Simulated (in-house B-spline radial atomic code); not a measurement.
# Xe³⁺: density, ELF and screening along the radius

Aim: the shell structure of Xe³⁺ in the radial density, the electron localisation function and the screened nuclear charge, under several settings.

Program: in-house B-spline radial atomic code version 1. Level of theory: several methods, spin-polarised, as named in each step; spherical all-electron atom at the radial basis limit. These are calculated values, not measurements, unless marked.

### 1 The system

| Property | Result |
| --- | --- |
| element | xenon (Z = 54) |
| charge | +3 |
| electrons | 51 |
| configuration | [Kr] 4d10 5s2 5p3 |
| nucleus | point (non-relativistic runs) or finite (X2C runs) |

The outer shells:

[Kr] 4d10 5s2 5p3
```
[Kr] core
4d [↑↓][↑↓][↑↓][↑↓][↑↓]
5s [↑↓]
5p [↑ ][↑ ][↑ ]
```

Where spins are not typed, each open shell is filled with up spins first.

### 2 LDA (VWN5), non-rel.

Settings, as recorded:

```ini
Z = 54
electrons = 51.0
configuration = [Kr] 4d10 5s2 5p3
hamiltonian = nr
method = lda,vwn
spin_polarised = True
```

Launch:

```sh
> python run_scf.py task.json out
```

task.json lists these runs, among others, and the program works through them in turn.

From the run's result record (rounded, not every field):

```text
{
  "status": "converged",
  "scf [iteration, energy, orbital gradient]": [
    [1, -7214.7412068, 0.538],
    [2, -7219.98257199, 0.512],
    [3, -7226.2946994, 0.0779],
    [4, -7226.47342702, 0.0179],
    [5, -7226.47800028, 0.0066],
    [6, -7226.47922366, 0.00203],
    [7, -7226.47931397, 9.22e-05],
    [8, -7226.47931406, 5.07e-06],
    [9, -7226.47931406, 4.32e-07]
  ],
  "energy [hartree]": {"total": -7226.47931406, "kinetic": 7222.81840351, "nuclear": -17091.6885532, "coulomb": 2817.07898364, "xc": -174.688148022},
  "orbitals [hartree, bohr; first row names the columns]": [
    ["name", "occ", "eps", "<r>", "<r^2>", "<1/r>", "r_max", "density_at_nucleus", "spin_orbit_zeta"],
    ["1s up", 1.0, -1209.943, 0.028166, 0.0010608, 53.426, 0.018658, 49059.0, "-"],
    ["1s down", 1.0, -1209.9374, 0.028166, 0.0010608, 53.426, 0.018658, 49059.0, "-"],
    ["2s up", 1.0, -184.57033, 0.12111, 0.017218, 12.276, 0.10298, 5165.7, "-"],
    ["2s down", 1.0, -184.56715, 0.12111, 0.017217, 12.276, 0.10298, 5165.6, "-"],
    ["2p up", 3.0, -173.84462, 0.10305, 0.012903, 12.296, 0.080399, "-", 7.1766],
    ["2p down", 3.0, -173.83991, 0.10305, 0.012903, 12.295, 0.0804, "-", 7.1764],
    ["3s up", 1.0, -38.65385, 0.32088, 0.11745, 4.4906, 0.29268, 1023.2, "-"],
    ["3s down", 1.0, -38.648577, 0.32087, 0.11743, 4.4907, 0.29269, 1023.3, "-"],
    ["3p up", 3.0, -34.106001, 0.31098, 0.11195, 4.4214, 0.2791, "-", 1.3493],
    ["3p down", 3.0, -34.100291, 0.31097, 0.11194, 4.4215, 0.27911, "-", 1.3493],
    ["3d up", 5.0, -25.617337, 0.28139, 0.093486, 4.2954, 0.22649, "-", 0.18926],
    ["3d down", 5.0, -25.612023, 0.28138, 0.093473, 4.2956, 0.22649, "-", 0.18928],
    ["4s up", 1.0, -7.9074919, 0.74681, 0.62974, 1.8544, 0.68823, 224.11, "-"],
    ["4s down", 1.0, -7.8959068, 0.74634, 0.62871, 1.855, 0.68831, 224.21, "-"],
    ["4p up", 3.0, -6.2922866, 0.77754, 0.68832, 1.7552, 0.70474, "-", 0.2712],
    ["4p down", 3.0, -6.2794804, 0.77657, 0.68621, 1.7567, 0.7048, "-", 0.27158],
    ["4d up", 5.0, -3.5125746, 0.86947, 0.88105, 1.5231, 0.7448, "-", 0.029327],
    ["4d down", 5.0, -3.4943316, 0.86538, 0.87146, 1.5287, 0.74445, "-", 0.029532],
    ["5s up", 1.0, -1.8103512, 1.8078, 3.6539, 0.72092, 1.644, 37.058, "-"],
    ["5s down", 1.0, -1.7238531, 1.8062, 3.6571, 0.72437, 1.6323, 37.717, "-"],
    ["5p up", 3.0, -1.3941521, 2.0176, 4.5666, 0.64065, 1.8138, "-", 0.038772]
  ],
  "sum_r [bohr^k]": {"-1": 316.5128, "1": 30.73473, "2": 37.11077},
  "density_at_nucleus [bohr^-3]": 111019.4,
  "spin_density_at_nucleus [bohr^-3]": -0.948358,
  "mass_velocity [hartree]": -696.3265,
  "darwin [hartree]": 501.4678,
  "radius_at_0.001 [bohr]": 3.658,
  "radius_enclosing_fraction [bohr]": {"0.5": 0.3813, "0.9": 1.386, "0.99": 2.784},
  "slater [hartree]": {
    "F0(5s up,5s up)": 0.49721,
    "F0(5s up,5s down)": 0.49746,
    "F0(5s up,5p up)": 0.4688,
    "G1(5s up,5p up)": 0.32136,
    "F0(5s down,5s down)": 0.49772,
    "F0(5s down,5p up)": 0.46892,
    "F0(5p up,5p up)": 0.4457,
    "F2(5p up,5p up)": 0.2431
  }
}
```

Run time: 0.3 s. Hardware: 1 thread, shared host.

radius_at_0.001 is where the density falls to 0.001 electrons per bohr³.

The record's radial tables, every 2nd point:

| r (bohr) | 4πr²n (1/bohr) | ELF | screened charge r·V (e) | reduced gradient s | 4πr²(n↑−n↓) |
| --- | --- | --- | --- | --- | --- |
| 0.00459 | 17.91 | 0.9989 | 52.56 | 0.4270 | -0.00006 |
| 0.00698 | 32.04 | 0.9977 | 51.85 | 0.4633 | 0.0001787 |
| 0.0106 | 50.22 | 0.9934 | 50.81 | 0.5211 | 0.001538 |
| 0.0161 | 65.22 | 0.9687 | 49.34 | 0.6099 | 0.007134 |
| 0.0245 | 66.75 | 0.7823 | 47.34 | 0.7058 | 0.02503 |
| 0.0373 | 60.15 | 0.3502 | 44.63 | 0.5910 | 0.06458 |
| 0.0568 | 71.89 | 0.4762 | 41.02 | 0.2875 | 0.1021 |
| 0.0864 | 89.55 | 0.7404 | 36.44 | 0.3767 | 0.05242 |
| 0.131 | 71.91 | 0.4419 | 31.15 | 0.4888 | -0.005624 |
| 0.200 | 71.26 | 0.5081 | 25.09 | 0.2253 | 0.1837 |
| 0.304 | 63.91 | 0.7439 | 19.05 | 0.4922 | 0.07046 |
| 0.462 | 26.31 | 0.1897 | 13.81 | 0.4986 | 0.2109 |
| 0.703 | 29.71 | 0.7566 | 8.901 | 0.3034 | 0.3506 |
| 1.07 | 13.83 | 0.4948 | 5.578 | 0.7711 | 0.1745 |
| 1.63 | 4.914 | 0.4080 | 3.879 | 0.6648 | 1.942 |
| 2.47 | 1.837 | 0.8040 | 3.138 | 1.346 | 1.222 |
| 3.76 | 0.1325 | 0.2110 | 3.005 | 5.148 | 0.1050 |
| 5.73 | 0.0008113 | 0.0004877 | 3.000 | 39.88 | 0.0007279 |

### 3 PBE, non-rel.

Settings, as recorded:

```ini
Z = 54
electrons = 51.0
configuration = [Kr] 4d10 5s2 5p3
hamiltonian = nr
method = pbe,pbe
spin_polarised = True
```

Main fields:

```text
{
  "status": "converged",
  "scf [iteration, energy, orbital gradient]": [
    [1, -7220.0951335, 0.663],
    [2, -7225.62676283, 0.478],
    [3, -7231.69823063, 0.0794],
    [4, -7231.8846746, 0.0237],
    [5, -7231.8892657, 0.00745],
    [6, -7231.89070499, 0.00184],
    [7, -7231.89077495, 0.000172],
    [8, -7231.89077537, 2.33e-05],
    [9, -7231.89077537, 5.24e-07]
  ],
  "energy [hartree]": {"total": -7231.89077537, "kinetic": 7229.38611925, "nuclear": -17098.6833406, "coulomb": 2817.57162118, "xc": -180.165175258},
  "orbitals [hartree, bohr; first row names the columns]": [
    ["name", "occ", "eps", "<r>"],
    ["1s up", 1.0, -1211.195, 0.028144],
    ["1s down", 1.0, -1211.1899, 0.028144],
    ["2s up", 1.0, -184.71498, 0.12102],
    ["2s down", 1.0, -184.71262, 0.12102],
    ["2p up", 3.0, -173.89567, 0.10302],
    ["2p down", 3.0, -173.89129, 0.10302],
    ["3s up", 1.0, -38.692026, 0.32038],
    ["3s down", 1.0, -38.68758, 0.32036],
    ["3p up", 3.0, -34.115942, 0.31063],
    ["3p down", 3.0, -34.110785, 0.31062],
    ["3d up", 5.0, -25.606619, 0.28121],
    ["3d down", 5.0, -25.601728, 0.2812],
    ["4s up", 1.0, -7.9237942, 0.7462],
    ["4s down", 1.0, -7.9129365, 0.74593],
    ["4p up", 3.0, -6.2983649, 0.77703],
    ["4p down", 3.0, -6.286688, 0.77625],
    ["4d up", 5.0, -3.5069935, 0.86893],
    ["4d down", 5.0, -3.4902077, 0.86457],
    ["5s up", 1.0, -1.8056984, 1.8131],
    ["5s down", 1.0, -1.7034298, 1.8081],
    ["5p up", 3.0, -1.3915044, 2.0218]
  ],
  "sum_r [bohr^k]": {"-1": 316.6423, "1": 30.73894, "2": 37.14769}
}
```

Run time: 0.11 s. Hardware: 1 thread, shared host.

The record's radial tables, every 4th point:

| r (bohr) | 4πr²n (1/bohr) | ELF | screened charge r·V (e) | reduced gradient s | 4πr²(n↑−n↓) |
| --- | --- | --- | --- | --- | --- |
| 0.00459 | 17.95 | 0.9989 | 52.56 | 0.4270 | -0.00009 |
| 0.0106 | 50.30 | 0.9934 | 50.80 | 0.5213 | 0.001418 |
| 0.0246 | 66.71 | 0.7782 | 47.31 | 0.7069 | 0.02473 |
| 0.0569 | 72.01 | 0.4782 | 41.00 | 0.2864 | 0.1000 |
| 0.132 | 71.45 | 0.4335 | 31.05 | 0.4872 | -0.003839 |
| 0.304 | 63.99 | 0.7448 | 19.05 | 0.4930 | 0.06813 |
| 0.704 | 29.81 | 0.7586 | 8.883 | 0.3028 | 0.3430 |
| 1.63 | 4.894 | 0.4052 | 3.883 | 0.6549 | 1.942 |
| 3.77 | 0.1311 | 0.2075 | 3.005 | 5.109 | 0.1041 |

### 4 Hartree-Fock, non-rel.

Settings, as recorded:

```ini
Z = 54
electrons = 51.0
configuration = [Kr] 4d10 5s2 5p3
hamiltonian = nr
method = hf
spin_polarised = True
```

Main fields:

```text
{
  "status": "converged",
  "scf [iteration, energy, orbital gradient]": [
    [1, -7218.04169458, 0.717],
    [2, -7227.05258209, 0.337],
    [3, -7229.67884471, 0.0958],
    [4, -7229.88602361, 0.0295],
    [5, -7229.90303057, 0.0115],
    [6, -7229.90631846, 0.00149],
    [7, -7229.90634703, 0.000448],
    [8, -7229.90634941, 4.34e-05],
    [9, -7229.90634943, 8.13e-06],
    [10, -7229.90634943, 9.95e-07],
    [11, -7229.90634943, 5.32e-08]
  ],
  "energy [hartree]": {"total": -7229.90634943, "kinetic": 7229.90635222, "nuclear": -17098.1430692, "coulomb": 2816.55130562, "exact_exchange": -178.220938104},
  "orbitals [hartree, bohr; first row names the columns]": [
    ["name", "occ", "eps", "<r>"],
    ["1s up", 1.0, -1225.6464, 0.028141],
    ["1s down", 1.0, -1225.6357, 0.028141],
    ["2s up", 1.0, -190.5777, 0.12087],
    ["2s down", 1.0, -190.5725, 0.12087],
    ["2p up", 3.0, -179.02263, 0.10308],
    ["2p down", 3.0, -179.01225, 0.10308],
    ["3s up", 1.0, -41.410564, 0.31867],
    ["3s down", 1.0, -41.398816, 0.31866],
    ["3p up", 3.0, -36.45741, 0.30939],
    ["3p down", 3.0, -36.440308, 0.30945],
    ["3d up", 5.0, -27.352074, 0.28031],
    ["3d down", 5.0, -27.344491, 0.2803],
    ["4s up", 1.0, -9.0883597, 0.74445],
    ["4s down", 1.0, -9.0576422, 0.74487],
    ["4p up", 3.0, -7.2386565, 0.77608],
    ["4p down", 3.0, -7.2020065, 0.77729],
    ["4d up", 5.0, -4.0010535, 0.86958],
    ["4d down", 5.0, -3.9775694, 0.86284],
    ["5s up", 1.0, -2.1327085, 1.8382],
    ["5s down", 1.0, -1.8099016, 1.8423],
    ["5p up", 3.0, -1.5833232, 2.0377]
  ],
  "sum_r [bohr^k]": {"-1": 316.6323, "1": 30.81846, "2": 37.49566}
}
```

It took 0.17 s on 1 thread, shared host.

The record's radial tables, every 4th point:

| r (bohr) | 4πr²n (1/bohr) | ELF | screened charge r·V (e) | reduced gradient s | 4πr²(n↑−n↓) |
| --- | --- | --- | --- | --- | --- |
| 0.00460 | 18.01 | 0.9989 | 52.56 | 0.4269 | 0.00008 |
| 0.0106 | 50.32 | 0.9934 | 50.81 | 0.5210 | 0.001820 |
| 0.0247 | 66.66 | 0.7748 | 47.29 | 0.7079 | 0.02498 |
| 0.0571 | 72.20 | 0.4815 | 40.97 | 0.2848 | 0.09951 |
| 0.132 | 71.36 | 0.4322 | 31.05 | 0.4884 | -0.01057 |
| 0.306 | 63.50 | 0.7449 | 18.97 | 0.5008 | 0.06156 |
| 0.709 | 29.82 | 0.7655 | 8.825 | 0.3062 | 0.3092 |
| 1.64 | 4.760 | 0.4004 | 3.888 | 0.6511 | 1.953 |
| 3.80 | 0.1297 | 0.2142 | 3.005 | 5.201 | 0.09953 |

### 5 BLYP, non-rel.

Changes to the settings of step 4:

```diff
@@ -4,3 +4,3 @@
 hamiltonian = nr
-method = hf
+method = b88,lyp
 spin_polarised = True
```

Main fields:

```text
{
  "status": "converged",
  "scf [iteration, energy, orbital gradient]": [
    [1, -7220.73953235, 0.661],
    [2, -7226.15262772, 0.487],
    [3, -7232.3387118, 0.0795],
    [4, -7232.52189998, 0.0203],
    [5, -7232.52615155, 0.00689],
    [6, -7232.52750431, 0.00183],
    [7, -7232.52757517, 0.000134],
    [8, -7232.5275754, 1.42e-05],
    [9, -7232.5275754, 6.04e-07],
    [10, -7232.5275754, 2.34e-08]
  ],
  "energy [hartree]": {"total": -7232.5275754, "kinetic": 7230.29794693, "nuclear": -17099.5926696, "coulomb": 2817.56928858, "xc": -180.802141317},
  "orbitals [hartree, bohr; first row names the columns]": [
    ["name", "occ", "eps", "<r>"],
    ["1s up", 1.0, -1211.3579, 0.028143],
    ["1s down", 1.0, -1211.3527, 0.028143],
    ["2s up", 1.0, -184.73341, 0.12102],
    ["2s down", 1.0, -184.73085, 0.12102],
    ["2p up", 3.0, -173.92852, 0.10301],
    ["2p down", 3.0, -173.924, 0.10301],
    ["3s up", 1.0, -38.681344, 0.32046],
    ["3s down", 1.0, -38.676717, 0.32045],
    ["3p up", 3.0, -34.1093, 0.31068],
    ["3p down", 3.0, -34.103975, 0.31067],
    ["3d up", 5.0, -25.601192, 0.28123],
    ["3d down", 5.0, -25.596116, 0.28122],
    ["4s up", 1.0, -7.9091491, 0.7462],
    ["4s down", 1.0, -7.898199, 0.74601],
    ["4p up", 3.0, -6.2854624, 0.77704],
    ["4p down", 3.0, -6.2739069, 0.77643],
    ["4d up", 5.0, -3.4962873, 0.86901],
    ["4d down", 5.0, -3.4806203, 0.86541],
    ["5s up", 1.0, -1.7938942, 1.8112],
    ["5s down", 1.0, -1.7092785, 1.8113],
    ["5p up", 3.0, -1.3788393, 2.0228]
  ],
  "sum_r [bohr^k]": {"-1": 316.6591, "1": 30.74922, "2": 37.19855}
}
```

Wall time 0.12 s (1 thread, shared host).

The record's radial tables, every 4th point:

| r (bohr) | 4πr²n (1/bohr) | ELF | screened charge r·V (e) | reduced gradient s | 4πr²(n↑−n↓) |
| --- | --- | --- | --- | --- | --- |
| 0.00459 | 17.95 | 0.9989 | 52.56 | 0.4270 | -0.00003 |
| 0.0106 | 50.30 | 0.9934 | 50.80 | 0.5213 | 0.001596 |
| 0.0246 | 66.72 | 0.7781 | 47.31 | 0.7068 | 0.02509 |
| 0.0569 | 72.03 | 0.4783 | 41.00 | 0.2865 | 0.1015 |
| 0.132 | 71.46 | 0.4334 | 31.05 | 0.4869 | -0.001655 |
| 0.305 | 63.63 | 0.7431 | 19.01 | 0.4964 | 0.06728 |
| 0.705 | 29.77 | 0.7591 | 8.872 | 0.3051 | 0.3534 |
| 1.63 | 4.899 | 0.4061 | 3.884 | 0.6606 | 1.937 |
| 3.77 | 0.1334 | 0.2125 | 3.005 | 5.079 | 0.1051 |

### 6 The runs side by side

| run | total energy (hartree) | highest level (eV) | radius holding 50 / 90 / 99 % (bohr) | radius at n = 0.001 (bohr) | ELF minima on the full grid (bohr) |
| --- | --- | --- | --- | --- | --- |
| LDA (VWN5), non-rel. | -7226.4793 | -37.937 | 0.381 / 1.39 / 2.78 | 3.66 | 0.046, 0.16, 0.46, 1.3 |
| PBE, non-rel. | -7231.8908 | -37.865 | 0.381 / 1.39 / 2.79 | 3.66 | 0.046, 0.16, 0.46, 1.3 |
| Hartree-Fock, non-rel. | -7229.9063 | -43.084 | 0.381 / 1.39 / 2.81 | 3.68 | 0.046, 0.16, 0.47, 1.3 |
| BLYP, non-rel. | -7232.5276 | -37.520 | 0.381 / 1.39 / 2.79 | 3.67 | 0.046, 0.16, 0.46, 1.3 |

What this shows: In the first run ELF has 4 minima on the grid, which mark the borders between shells. On the record's full grid the screened charge (r times the electrostatic potential) falls from 53.9 near the nucleus to 3.00 at 7.1 bohr; far out it tends to the net charge, 3. The grid is coarse (about 23 % a step), so the places of minima are rough.

Members of this set that are not shown: 1 used exact exchange with fractional occupations of an open shell, which is unsound here.
